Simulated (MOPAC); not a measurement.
**C3H3F3O (3,3,3-trifluoropropanal): PM6**

What is the vertical ionisation energy of C3H3F3O (3,3,3-trifluoropropanal) at PM6? 

The results are computed with MOPAC 23.2.5.

18 further runs of the same task are left out: 1 that didn't finish, 17 set aside as unsound or not needed.

## (1) Starting point

C3H3F3O has 10 atoms, charge 0, and is taken as a singlet. SMILES: `O=CCC(F)(F)F`. Geometry: optimised at PM6. This is one conformer, not always the lowest.

Bond lengths: O1–C2 1.202 Å, C2–C3 1.523 Å, C3–C4 1.517 Å, C4–F5 1.347 Å, C4–F6 1.340 Å, C4–F7 1.340 Å, C2–H8 1.102 Å, C3–H9 1.117 Å, C3–H10 1.117 Å. Some angles: O1–C2–C3 123.7°, C2–C3–C4 114.4°, C3–C4–F5 113.2°, C3–C4–F6 115.1°, C3–C4–F7 115.1°, F5–C4–F6 103.7°, F5–C4–F7 103.7°, F6–C4–F7 104.7°, O1–C2–H8 123.2°, C3–C2–H8 113.0°.

## (2) Vibrational wavenumbers at PM6

The input, c3h3f3o.mop:

```
THERMO(298,398,100) FORCE PM6 AUX(PRECISION=6) T=10M THREADS=1
C3H3F3O, PM6

O -1.138578 1 -1.708022 1 0.279844 1
C -0.348003 1 -1.094415 1 0.946405 1
C 0.345075 1 0.178310 1 0.478834 1
C -0.034721 1 0.620696 1 -0.921481 1
F 0.602376 1 1.740292 1 -1.314525 1
F -1.330281 1 0.915761 1 -1.092210 1
F 0.243769 1 -0.260484 1 -1.891225 1
H -0.050624 1 -1.398500 1 1.962770 1
H 1.450289 1 0.033964 1 0.546447 1
H 0.129503 1 0.995921 1 1.208335 1
```

Started as:

```console
$ mopac c3h3f3o.mop
```

c3h3f3o.out:

```text
MOPAC v23.2.5
PM6 CALCULATION RESULTS
[...]
           Empirical Formula: C3 H3 O F3  =    10 atoms
      MOLECULAR POINT GROUP   :   Cs
[...]
 DIPOLE           X         Y         Z       TOTAL
 POINT-CHG.     4.097    -2.636     0.018     4.872
 HYBRID        -0.100     0.429    -0.001     0.440
 SUM            3.997    -2.207     0.017     4.566
          GRADIENT NORM =   0.18289
[...]
          ZERO POINT ENERGY      36.401 KCAL/MOL
[...]
 FREQUENCY            49.64         C  3 -- C  4         +17.6% (517.5%)      0.0%
[...]
 FREQUENCY            75.80         C  2 -- C  3         +32.4% (631.2%)      0.0%
[...]
 FREQUENCY          1811.53         O  1 -- C  2         +57.6% ( 99.3%)    100.0%
[...]
 FREQUENCY          2641.25         C  2 -- H  8         +97.3% ( 99.9%)     99.9%
[...]
 FREQUENCY          2645.02         C  3 -- H  9         +49.1% ( 72.4%)     97.7%
[...]
 FREQUENCY          2728.42         C  3 -- H 10         +49.3% ( 69.1%)     96.3%
[...]
   TEMP. (K)   PARTITION FUNCTION   H.O.F.    ENTHALPY  HEAT CAPACITY ENTROPY
                                   KCAL/MOL   CAL/MOLE    CAL/K/MOL  CAL/K/MOL
 298.00  VIB.     0.7637D+02                  2635.9960    16.9308    17.4613
         ROT.     0.2070D+06                   888.2803     2.9808    27.3049
         INT.     0.1581D+08                  3524.2763    19.9116    44.7661
         TRA.     0.1147D+28                  1480.4672     4.9680    40.0549
         TOT.                     -196.859    5004.7434    24.8796    84.8211
 298.00  VIB.     0.7637D+02                  2635.9960    16.9308    17.4613
         ROT.     0.2070D+06                   888.2803     2.9808    27.3049
[...]
           FORCE CONSTANT IN CARTESIAN COORDINATES (Millidynes/A)
    ATOM   CHEMICAL       X               Y               Z
   NUMBER   SYMBOL  FORCE CONSTANT  FORCE CONSTANT  FORCE CONSTANT
      1       O       13.963291        0.958143        0.299509
      2       C       14.939930        6.475317        2.776141
      3       C        7.059006        7.591415        6.145893
      4       C        8.803279        8.825341        8.895786
      5       F        3.468942        5.165124        0.977251
      6       F        3.371723        0.952883        5.454739
      7       F        3.351362        0.944237        5.483745
      8       H        1.825358        2.949783        0.320229
      9       H        1.942467        0.774170        2.623477
     10       H        1.931856        0.773290        2.634968
[...]
 * JOB ENDED NORMALLY *
[...]
```

Wall time 0.14 s (1 thread of Arm Neoverse V1, shared host).

## (3) The doublet cation: a single-point energy at PM6

The input, run.mop:

```
DISP UHF DOUBLET CHARGE=1 1SCF PM6 AUX(PRECISION=9) THREADS=1
job C3H3F3O

O     -1.138578 1    -1.708022 1     0.279844 1
C     -0.348003 1    -1.094415 1     0.946405 1
C      0.345075 1     0.178310 1     0.478834 1
C     -0.034721 1     0.620696 1    -0.921481 1
F      0.602376 1     1.740292 1    -1.314525 1
F     -1.330281 1     0.915761 1    -1.092210 1
F      0.243769 1    -0.260484 1    -1.891225 1
H     -0.050624 1    -1.398500 1     1.962770 1
H      1.450289 1     0.033964 1     0.546447 1
H      0.129503 1     0.995921 1     1.208335 1
```

Started as:

```console
$ mopac run.mop
```

run.out:

```text
MOPAC v23.2.5
PM6 CALCULATION RESULTS
[...]
           Empirical Formula: C3 H3 O F3  =    10 atoms
      MOLECULAR POINT GROUP   :   Cs
[...]
     SCF FIELD WAS ACHIEVED
[...]
                              SUM =         40.69910 KCAL/MOL = FINAL HEAT OF FORMATION
          TOTAL ENERGY            =      -2103.23042 EV
          ELECTRONIC ENERGY       =      -6457.70762 EV
          CORE-CORE REPULSION     =       4354.47720 EV
          COSMO AREA              =        119.48 SQUARE ANGSTROMS
          COSMO VOLUME            =        108.77 CUBIC ANGSTROMS
          IONIZATION POTENTIAL    =         18.989992 EV
          ALPHA SOMO LUMO (EV)    =        -18.990 -7.724
          BETA  SOMO LUMO (EV)    =        -19.087 -9.715
          NO. OF ALPHA ELECTRONS  =         21
          NO. OF BETA  ELECTRONS  =         20
          MOLECULAR WEIGHT        =        112.0513         POINT GROUP:  Cs
[...]
                             CARTESIAN COORDINATES
   1    O       -1.138578000    -1.708022000     0.279844000
   2    C       -0.348003000    -1.094415000     0.946405000
   3    C        0.345075000     0.178310000     0.478834000
   4    C       -0.034721000     0.620696000    -0.921481000
   5    F        0.602376000     1.740292000    -1.314525000
   6    F       -1.330281000     0.915761000    -1.092210000
   7    F        0.243769000    -0.260484000    -1.891225000
   8    H       -0.050624000    -1.398500000     1.962770000
   9    H        1.450289000     0.033964000     0.546447000
  10    H        0.129503000     0.995921000     1.208335000
           Empirical Formula: C3 H3 O F3  =    10 atoms
[...]
              NET ATOMIC CHARGES AND DIPOLE CONTRIBUTIONS
  ATOM NO.   TYPE          CHARGE      No. of ELECS.   s-Pop       p-Pop
    1          O           0.280874        5.7191     1.88034     3.83879
    2          C           0.218814        3.7812     1.17731     2.60387
    3          C          -0.407730        4.4077     1.12462     3.28311
    4          C           0.437818        3.5622     1.14974     2.41244
    5          F          -0.092066        7.0921     1.97374     5.11833
    6          F          -0.127269        7.1273     1.97220     5.15507
    7          F          -0.127748        7.1277     1.97218     5.15557
    8          H           0.284425        0.7156     0.71558
    9          H           0.266368        0.7336     0.73363
   10          H           0.266515        0.7335     0.73349
 DIPOLE           X         Y         Z       TOTAL
 POINT-CHG.     0.827    -4.872     8.722    10.024
 HYBRID        -0.290    -0.344    -0.075     0.457
 SUM            0.537    -5.216     8.647    10.112
[...]
                    (S**2)  =    0.799066
[...]
 * JOB ENDED NORMALLY *
[...]
```

It took 0.04 s on 1 thread of Arm Neoverse V1, shared host.

## (4) Outcome

At PM6:

| quantity | value |
| --- | --- |
| run 2, PM6: heat of formation | -196.9 kcal/mol |
| run 2, PM6: lowest harmonic wavenumber | 50 cm⁻¹ |
| run 2, PM6: highest harmonic wavenumber | 2728 cm⁻¹ |
| run 2, PM6: zero-point energy | 152.3 kJ/mol |
| doublet cation: total energy | -77.29229 Eh |
| doublet cation: HOMO energy (over α and β) | -18.99 eV |
| doublet cation: LUMO energy (over α and β) | -9.71 eV |
| doublet cation: heat of formation | 40.7 kcal/mol |
| doublet cation: ⟨S²⟩ | 0.799 |
| vertical ionisation energy (to the doublet cation) | 10.301 eV |

**Reading.** The vertical ionisation energy comes to 10.30 eV (994 kJ/mol). All 24 modes (run 2, PM6) are real, so the shape is a minimum at this level.
